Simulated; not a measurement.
**ClF2H7O3Si2 (built from SMILES F[Si](F)(Cl)O[SiH3].O.O): search for a transition state**

Wanted: the transition state of a ligand exchange through a proton shuttle (form Si1–O8, H7–O10, O2–H9 and break Si1–O2, H7–O8, H9–O10). The guess is relaxed with those distances held, a saddle search follows, and vibrations and two downhill relaxations check it.

Program: an electronic-structure code, Gaussian basis. Level of theory: PBE0-D4, def2-SVP first, then def2-TZVP. These are calculated values, not measurements.

190 further runs of the same task are left out: 190 set aside as unsound or not needed.

## 1. The system as given

The guess: 15 atoms, charge 0, spin multiplicity 1.

Atoms are counted from 1 here; the program's logs count them from 0.

Bond lengths: Si1–O2 1.715 Å, Si1–F4 1.680 Å, Si1–F5 1.623 Å, Si1–Cl6 2.110 Å, Si1–O8 1.695 Å, O2–Si3 1.648 Å, Si3–H11 1.455 Å, Si3–H12 1.464 Å, Si3–H13 1.457 Å, H7–O10 1.011 Å, O8–H14 0.956 Å, H9–O10 1.170 Å, O10–H15 0.972 Å. Angles: O2–Si1–F4 91.0°, O2–Si1–F5 106.9°, O2–Si1–Cl6 100.1°, O2–Si1–O8 100.2°, F4–Si1–F5 86.7°, F4–Si1–Cl6 168.9°, F4–Si1–O8 85.2°, F5–Si1–Cl6 90.3°, F5–Si1–O8 151.8°, Cl6–Si1–O8 92.5°, Si1–O2–Si3 131.3°, O2–Si3–H11 108.4°, O2–Si3–H12 97.9°, O2–Si3–H13 108.0°, H11–Si3–H12 114.0°, H11–Si3–H13 113.6°, H12–Si3–H13 113.6°, Si1–O8–H14 117.8° and more.

Geometry (Å):

```xyz
15
charge 0, multiplicity 1
Si   -1.1138    0.2001    0.5284
O     0.2674    0.1649   -0.4872
Si    0.5383    0.8174   -1.9756
F    -1.2439   -1.4736    0.4602
F    -2.4134    0.2483   -0.4434
Cl   -1.2742    2.2775    0.8618
H     0.8425   -1.0906    1.6434
O    -0.3843   -0.0602    2.0365
H     1.0071   -0.7421    0.0995
O     1.3623   -1.5254    0.8928
H     0.4258    2.2640   -1.8691
H     1.9104    0.3393   -2.1581
H    -0.4135    0.2251   -2.9060
H    -0.3557    0.6719    2.6504
H     0.8448   -2.3168    0.6665
```

Distances that are to change: Si1–O8 1.70 Å, H7–O10 1.01 Å, O2–H9 1.31 Å, Si1–O2 1.71 Å, H7–O8 1.65 Å, H9–O10 1.17 Å.

## 2. Relaxing the guess with the reacting distances held

The input, hold/in.yaml:

```yaml
crystal:
  periodic: [false, false, false]
  atoms:
    - {symbol: Si, position_ang: [-1.113800, 0.200100, 0.528400]}
    - {symbol: O, position_ang: [0.267400, 0.164900, -0.487200]}
    - {symbol: Si, position_ang: [0.538300, 0.817400, -1.975600]}
    - {symbol: F, position_ang: [-1.243900, -1.473600, 0.460200]}
    - {symbol: F, position_ang: [-2.413400, 0.248300, -0.443400]}
    - {symbol: Cl, position_ang: [-1.274200, 2.277500, 0.861800]}
    - {symbol: H, position_ang: [0.842500, -1.090600, 1.643400]}
    - {symbol: O, position_ang: [-0.384300, -0.060200, 2.036500]}
    - {symbol: H, position_ang: [1.007100, -0.742100, 0.099500]}
    - {symbol: O, position_ang: [1.362300, -1.525400, 0.892800]}
    - {symbol: H, position_ang: [0.425800, 2.264000, -1.869100]}
    - {symbol: H, position_ang: [1.910400, 0.339300, -2.158100]}
    - {symbol: H, position_ang: [-0.413500, 0.225100, -2.906000]}
    - {symbol: H, position_ang: [-0.355700, 0.671900, 2.650400]}
    - {symbol: H, position_ang: [0.844800, -2.316800, 0.666500]}
basis:
  gaussian: {orbitals: def2-SVP}
hamiltonian: {xc: pbe0, dispersion: d4}
relax: {f_tol: 0.04, max_steps: 150, escape_saddle: false, constraints: [{distance: [0, 7]}, {distance: [6, 9]}, {distance: [1, 8]}, {distance: [0, 1]}, {distance: [6, 7]}, {distance: [8, 9]}]}
```

On the command line:

```
$ dft run in.yaml --threads 4 --pin off --events-out ev --progress --plain --max-ram 66560MiB --backend cuda --devices 0, --max-vram 37GiB
```

Further steps of the session: A starting Hessian; Saddle search in the small basis; Saddle search in triple zeta; Vibrations at the point found; Relaxing after a step of 0.30 Å one way along the mode; Relaxing after a step of 0.30 Å the other way along the mode.

Q: Predict the outcome of this session. Wanted: imaginary mode; barrier from the start side; barrier from the end side; energy of the step; pairs that change; zero-point energy at the saddle.

**Answer**, as computed:

| quantity | value |
| --- | --- |
| imaginary mode | 266i cm⁻¹ |
| barrier from the start side | 52.5 kJ/mol |
| barrier from the end side | 25.2 kJ/mol |
| energy of the step | +27.3 kJ/mol |
| pairs that change | Si1–O8 tightened, O2–H9 formed, H7–O10 formed, H7–O8 broken, H9–O10 broken |
| zero-point energy at the saddle | 2.413 eV |

In words: One imaginary mode, 266i cm⁻¹, makes this a first-order saddle. It joins the planned start and end. At PBE0-D4/def2-TZVP the electronic barrier is 52.5 kJ/mol, about 21 kT at 298 K, and the step runs 27.3 kJ/mol uphill. A step off the saddle overshot and began above it in energy, so the link to its end is likely but not proven.

Run times: 197 of the runs behind this (inputs of 3 to 15 atoms) needed 0.15 s to 2.9 min of wall time each (median 2.1 s), on 4 threads of AMD EPYC 7R13, plus one NVIDIA H100 GPU for 69 of the runs. For example: PBE0-D4/def2-SVP (5 runs, 15 atoms), 2.3 s to 2.4 min each on 4 threads, plus one NVIDIA H100 GPU for 2 of the runs; PBE0-D4/def2-TZVP relaxation (6 runs, 3 to 9 atoms), 0.55 to 84 s each on 4 threads, plus one NVIDIA H100 GPU for 2 of the runs; PBE0-D4/def2-TZVP vibrational analysis (9 runs, 3 to 15 atoms), 0.55 s to 2.9 min each on 4 threads, plus one NVIDIA H100 GPU for 5 of the runs; PBE0-D4/def2-TZVP (2 runs, 15 atoms), 68 to 86 s each on one NVIDIA H100 GPU, with 4 threads. This isn't a like-for-like benchmark. The hosts and some GPUs were shared, so the times are rough. The program was a development build.
